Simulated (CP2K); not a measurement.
# C2H6FGeN (SMILES C=N[CH](F)[GeH3]): levels of theory compared

We compute a comparison of 3 runs (PM6, GFN2-xTB, GFN1-xTB) of C2H6FGeN. 

The results are computed with CP2K 2026.2.

2 further runs of the same task are left out: 2 set aside as unsound or not needed.

## (1) The structure to begin with

The species is C2H6FGeN (11 atoms), meant as a singlet with charge 0. As SMILES, `C=N[CH](F)[GeH3]`. Geometry: a rough force-field guess. This is one conformer, not always the lowest.

Bond lengths: C1–N2 1.222 Å, N2–C3 1.431 Å, C3–F4 1.460 Å, C3–Ge5 1.961 Å, C1–H6 1.127 Å, C1–H7 1.104 Å, C3–H8 1.074 Å, Ge5–H9 1.609 Å, Ge5–H10 1.523 Å, Ge5–H11 1.542 Å. Some angles: C1–N2–C3 121.0°, N2–C3–F4 109.9°, N2–C3–Ge5 111.4°, F4–C3–Ge5 104.8°, N2–C1–H6 122.0°, N2–C1–H7 123.2°, N2–C3–H8 114.6°, F4–C3–H8 107.6°, Ge5–C3–H8 108.1°, C3–Ge5–H9 108.5°.

## (2) Energy and gradient at PM6 (run 1)

Contents of molecule.xyz:

```xyz
11

C     -1.778100    -0.108900     0.666200
N     -0.693200    -0.500500     1.070200
C      0.346000    -0.862000     0.155400
F      1.428000    -1.529400     0.872500
Ge     1.177200     0.723400    -0.644700
H     -2.596600     0.214400     1.369900
H     -2.005900     0.046200    -0.403300
H      0.033900    -1.513000    -0.640100
H      1.717100     1.669700     0.538700
H      2.343700     0.313500    -1.534600
H      0.093400     1.489600    -1.429500
```

Contents of calc.inp:

```
&GLOBAL
   PROJECT calc
   RUN_TYPE ENERGY_FORCE
   PRINT_LEVEL MEDIUM
&END GLOBAL
&FORCE_EVAL
   METHOD QUICKSTEP
   &DFT
      CHARGE 0
      MULTIPLICITY 1
      &QS
         METHOD PM6
         EPS_DEFAULT 1.0E-10
         &SE
            &COULOMB
               CUTOFF [angstrom] 50
               RC_RANGE [angstrom] 0
            &END COULOMB
            &EXCHANGE
               CUTOFF [angstrom] 50
               RC_RANGE [angstrom] 0
            &END EXCHANGE
         &END SE
      &END QS
      &POISSON
         PERIODIC NONE
         POISSON_SOLVER ANALYTIC
      &END POISSON
      ! SCF settings
      &SCF
         SCF_GUESS ATOMIC
         EPS_SCF 1.0E-07
         MAX_SCF 25
         &OT ON
            MINIMIZER BROYDEN
            PRECONDITIONER FULL_SINGLE
            STEPSIZE 0.05
         &END OT
         &OUTER_SCF
            EPS_SCF 1.0E-07
            MAX_SCF 2
         &END OUTER_SCF
      &END SCF
      &PRINT
         &MOMENTS
            PERIODIC F
            REFERENCE COM
            MAX_MOMENT 1
         &END MOMENTS
         &MO_CUBES
            NLUMO 3
            NHOMO -1
            WRITE_CUBE F
         &END MO_CUBES
         &HIRSHFELD OFF
         &END HIRSHFELD
      &END PRINT
   &END DFT
   ! atoms, cell and kinds
   &SUBSYS
      &CELL
         ABC [angstrom] 14.9 13.2 12.9
         PERIODIC NONE
      &END CELL
      &TOPOLOGY
         COORD_FILE_NAME molecule.xyz
         COORD_FILE_FORMAT XYZ
         &CENTER_COORDINATES
         &END CENTER_COORDINATES
      &END TOPOLOGY
   &END SUBSYS
   &PRINT
      &FORCES ON
      &END FORCES
   &END PRINT
&END FORCE_EVAL
```

Command:

```console
$ OMP_NUM_THREADS=1 cp2k.psmp calc.inp > calc.out
```

Output:

```text
CP2K| version string:                                       CP2K version 2026.2
[...]
 GLOBAL| Method name                                                        CP2K
[...]
 GLOBAL| Run type                                                   ENERGY_FORCE
[...]
                             - Atoms:                                         11
[...]
                             - Spherical basis functions:                     26
[...]
 Number of electrons:                                                         30
[...]
     1 OT BROY     0.50E-01    0.0     0.36189353       -33.0920536637 -3.31E+01
[...]
     2 OT BROY     0.50E-01    0.0     0.00000009       -38.7859454200 -2.70E-13
  *** SCF run converged in     2 steps ***
  Core-core repulsion energy [eV]:                           2159.22345423978186
  Core Hamiltonian energy [eV]:                             -1704.89378148411402
  Two-electron integral energy [eV]:                        -3019.49784363881145
  Electronic energy [eV]:                                   -3214.64270330351974
  Total energy [eV]:                                        -1055.41924906373811
  Atomic reference energy [eV]:                              1055.64403443003448
  Heat of formation [kcal/mol]:                                 5.18367410209286
[...]
 SE_DIPOLE| Moment [Debye]          1.56225855      -1.77544853       2.84392248
 SE_DIPOLE| Derivative [a.u.]       0.00000000       0.00000000       0.00000000
 *** WARNING in qs_scf_post_se.F:140 :: Printing of MO cube files not ***
 *** implemented for Semi-Empirical method.                           ***
 ENERGY| Total FORCE_EVAL ( QS ) energy [hartree]            -38.785945420024973
[...]
```

Run time: 0.54 s. Hardware: 1 thread of Arm Neoverse V2, shared host.

## (3) Energy and gradient at GFN2-xTB (run 2)

Contents of calc.inp:

```
&GLOBAL
   PROJECT calc
   RUN_TYPE ENERGY_FORCE
   PRINT_LEVEL MEDIUM
&END GLOBAL

&FORCE_EVAL
   METHOD QUICKSTEP
   &DFT
      &QS
         METHOD XTB
         EPS_DEFAULT 1.0E-10
         &XTB
            GFN_TYPE TBLITE
            &TBLITE
               METHOD GFN2
            &END TBLITE
            CHECK_ATOMIC_CHARGES F
         &END XTB
      &END QS
      &POISSON
         PERIODIC NONE
         POISSON_SOLVER ANALYTIC
      &END POISSON
      &SCF
         SCF_GUESS ATOMIC
         EPS_SCF 1.0E-06
         MAX_SCF 150
         ADDED_MOS 2
         &DIAGONALIZATION
            ALGORITHM STANDARD
         &END DIAGONALIZATION
         &MIXING
            METHOD DIRECT_P_MIXING
            ALPHA 0.4
         &END MIXING
      &END SCF
      &PRINT
         &MOMENTS
            PERIODIC F
            REFERENCE COM
            MAX_MOMENT 1
         &END MOMENTS
         &MO ON
            ENERGIES T
            OCCUPATION_NUMBERS T
            NDIGITS 6
            &EACH
               QS_SCF 0
            &END EACH
            ADD_LAST NUMERIC
         &END MO
         &HIRSHFELD OFF
         &END HIRSHFELD
      &END PRINT
   &END DFT
   &SUBSYS
      &CELL
         ABC 20.9 19.2 18.9
         PERIODIC NONE
      &END CELL
      &COORD
         UNIT bohr
         C     -3.3601220    -0.2057912     1.2589355
         N     -1.3099581    -0.9458079     2.0223849
         C      0.6538452    -1.6289439     0.2936634
         F      2.6985289    -2.8901471     1.6487860
         Ge     2.2245856     1.3670279    -1.2183064
         H     -4.9068629     0.4051573     2.5887358
         H     -3.7906016     0.0873053    -0.7621265
         H      0.0640617    -2.8591556    -1.2096137
         H      3.2448487     3.1552757     1.0179955
         H      4.4289511     0.5924291    -2.8999737
         H      0.1765004     2.8149360    -2.7013635
      &END COORD
      &TOPOLOGY
         &CENTER_COORDINATES
         &END CENTER_COORDINATES
      &END TOPOLOGY
   &END SUBSYS
   &PRINT
      &FORCES ON
      &END FORCES
   &END PRINT
&END FORCE_EVAL
```

Command:

```console
$ OMP_NUM_THREADS=1 cp2k.psmp -i calc.inp -o calc.out
```

Output:

```text
CP2K| version string:                                       CP2K version 2026.2
[...]
 GLOBAL| Method name                                                        CP2K
[...]
 GLOBAL| Run type                                                   ENERGY_FORCE
[...]
                             - Atoms:                                         11
[...]
                             - Spherical basis functions:                     31
[...]
 Number of electrons:                                                         30
[...]
  *** SCF run converged in    13 steps ***
[...]
 ENERGY| Total FORCE_EVAL ( QS ) energy [hartree]            -16.859010770585421
 FORCES| Atomic forces [hartree/bohr]
 FORCES|   Atom     x               y               z               |f|
 FORCES|      1 -5.29412904E-02  2.67938544E-02 -9.74545582E-03   6.01303981E-02
 FORCES|      2  5.06763649E-02 -2.57065094E-02  1.04220581E-02   5.77714279E-02
 FORCES|      3  7.38860065E-03  1.16919267E-03  3.12685640E-02   3.21509180E-02
 FORCES|      4 -2.84043391E-02  1.37039632E-02 -1.65333009E-02   3.56083575E-02
 FORCES|      5  1.51990172E-02  2.80962603E-02  9.31742630E-03   3.32749816E-02
 FORCES|      6  2.15165009E-02 -9.38799541E-03 -1.18360949E-02   2.62904433E-02
 FORCES|      7 -3.45807955E-03 -3.32582991E-03  1.26188071E-03   4.96102829E-03
 FORCES|      8 -3.33694490E-03 -1.44713224E-02 -3.01771640E-03   1.51545698E-02
 FORCES|      9 -8.15878081E-03 -1.38184883E-02 -1.89102348E-02   2.48014779E-02
 FORCES|     10 -6.16597267E-03  1.81854142E-03  3.54690544E-03   7.34212844E-03
 FORCES|     11  7.68492378E-03 -4.87166648E-03  4.22596829E-03   1.00324472E-02
 FORCES| Sum    -8.67361738E-17  1.11889664E-16 -2.44596010E-16
 FORCES| Total atomic force                                       2.82612224E-16
[...]
```

Wall time 0.24 s (1 thread of Arm Neoverse V2, shared host).

## (4) Energy and gradient at GFN1-xTB (run 3)

Contents of cp2k_ase.py:

```python
import numpy as np
from ase import Atoms
from ase.calculators.cp2k import CP2K

atoms = Atoms(['C', 'N', 'C', 'F', 'Ge', 'H', 'H', 'H', 'H', 'H', 'H'],
              positions=[(-1.778100, -0.108900, 0.666200),
                         (-0.693200, -0.500500, 1.070200),
                         (0.346000, -0.862000, 0.155400),
                         (1.428000, -1.529400, 0.872500),
                         (1.177200, 0.723400, -0.644700),
                         (-2.596600, 0.214400, 1.369900),
                         (-2.005900, 0.046200, -0.403300),
                         (0.033900, -1.513000, -0.640100),
                         (1.717100, 1.669700, 0.538700),
                         (2.343700, 0.313500, -1.534600),
                         (0.093400, 1.489600, -1.429500)])
atoms.set_cell([20.9, 19.2, 18.9])
atoms.center()
inp = """
&FORCE_EVAL
   METHOD QUICKSTEP
   &DFT
      CHARGE 0
      MULTIPLICITY 1
      &QS
         METHOD XTB
         EPS_DEFAULT 1.0E-10
         &XTB
            GFN_TYPE TBLITE
            &TBLITE
               METHOD GFN1
            &END TBLITE
            CHECK_ATOMIC_CHARGES F
         &END XTB
      &END QS
      &POISSON
         PERIODIC NONE
         POISSON_SOLVER ANALYTIC
      &END POISSON
      &SCF
         SCF_GUESS ATOMIC
         EPS_SCF 1.0E-07
         MAX_SCF 150
         ADDED_MOS 4
         &DIAGONALIZATION
            ALGORITHM STANDARD
         &END DIAGONALIZATION
         &MIXING
            METHOD DIRECT_P_MIXING
            ALPHA 0.4
         &END MIXING
         &SMEAR ON
            METHOD FERMI_DIRAC
            ELECTRONIC_TEMPERATURE [K] 300
         &END SMEAR
      &END SCF
      &PRINT
         &MOMENTS
            PERIODIC F
            REFERENCE COM
            MAX_MOMENT 1
         &END MOMENTS
         &MO ON
            ENERGIES T
            OCCUPATION_NUMBERS T
            NDIGITS 6
            &EACH
               QS_SCF 0
            &END EACH
            ADD_LAST NUMERIC
         &END MO
         &HIRSHFELD OFF
         &END HIRSHFELD
      &END PRINT
   &END DFT
   &SUBSYS
   &END SUBSYS
&END FORCE_EVAL
"""
cp2k = CP2K(command="cp2k.psmp -s", label="gas", inp=inp, basis_set=None, basis_set_file=None, potential_file=None, pseudo_potential=None, xc=None, cutoff=None, max_scf=None, charge=None, uks=False,
            force_eval_method=None, print_level="LOW", poisson_solver=None, stress_tensor=False)
atoms.calc = cp2k
e = atoms.get_potential_energy()
f = atoms.get_forces()
print(f"energy = {e:.6f} eV")
print("forces (eV/angstrom):")
for s, v in zip(atoms.get_chemical_symbols(), f):
    print(f"{s:2s} {v[0]:10.5f} {v[1]:10.5f} {v[2]:10.5f}")
```

Command:

```console
$ OMP_NUM_THREADS=1 python cp2k_ase.py
```

Output:

```text
energy = -473.313590 eV
forces (eV/angstrom):
C    -3.26224    1.60918   -0.79979
N     3.17285   -1.49783    1.21022
C     1.04745    0.15019    1.24173
F    -1.69466    0.76207   -0.92278
Ge    0.52625    1.33199    0.59598
H     0.96979   -0.46197   -0.64523
H    -0.19210   -0.15735    0.03115
H    -0.29755   -0.86664   -0.16535
H    -0.44265   -0.75779   -1.14868
H    -0.39742    0.18332    0.28083
H     0.57028   -0.29518    0.32191
```

gas.out:

```text
CP2K| version string:                                       CP2K version 2026.2
 CP2K| Input file name                                                   gas.inp

[... 22 lines left out ...]
 *** WARNING in qs_kind_types.F:2330 :: Information provided in the input ***
[... 127 lines left out ...]
  Repulsive potential energy:                                   0.14024609479957
[... 7 lines left out ...]
  Total energy:                                               -17.39395512069308
[... 6 lines left out ...]
 TB_DIPOLE| Derivative [a.u.]       0.00000000       0.00000000       0.00000000
[... 39 lines left out ...]
 -------------------------------------------------------------------------------
```

It took 0.8 s on 1 thread of Arm Neoverse V2, shared host.

## (5) All runs side by side

```
run     level  SCF convergence threshold  iteration cap  energy (Eh)  dipole moment (D)  largest force (eV/Å)  wall time
  1       PM6                      1e-07             25   -38.785945               3.70                 5.793     0.54 s
  2  GFN2-xTB                      1e-06            150   -16.859011               2.83                 3.092     0.24 s
  3  GFN1-xTB                      1e-07            150   -17.393955               3.03                     –      0.8 s
```

## (6) Summary of results

| quantity | value |
| --- | --- |
| run 3: total energy | -17.39396 Eh |
| run 3: dipole moment (from atomic charges alone) | 3.03 D |
| run 3: HOMO energy | -11.90 eV |
| run 3: LUMO energy | -7.78 eV |
| run 3: HOMO–LUMO gap | 4.12 eV |

**Reading.** The dipole moment (its size) runs from 2.83 D (GFN2-xTB) to 3.70 D (PM6). Some of these are taken from atomic charges alone. Force-field and semi-empirical energies have zeros of their own, so their totals don't compare. All runs together took 1.6 s, the longest 0.8 s.
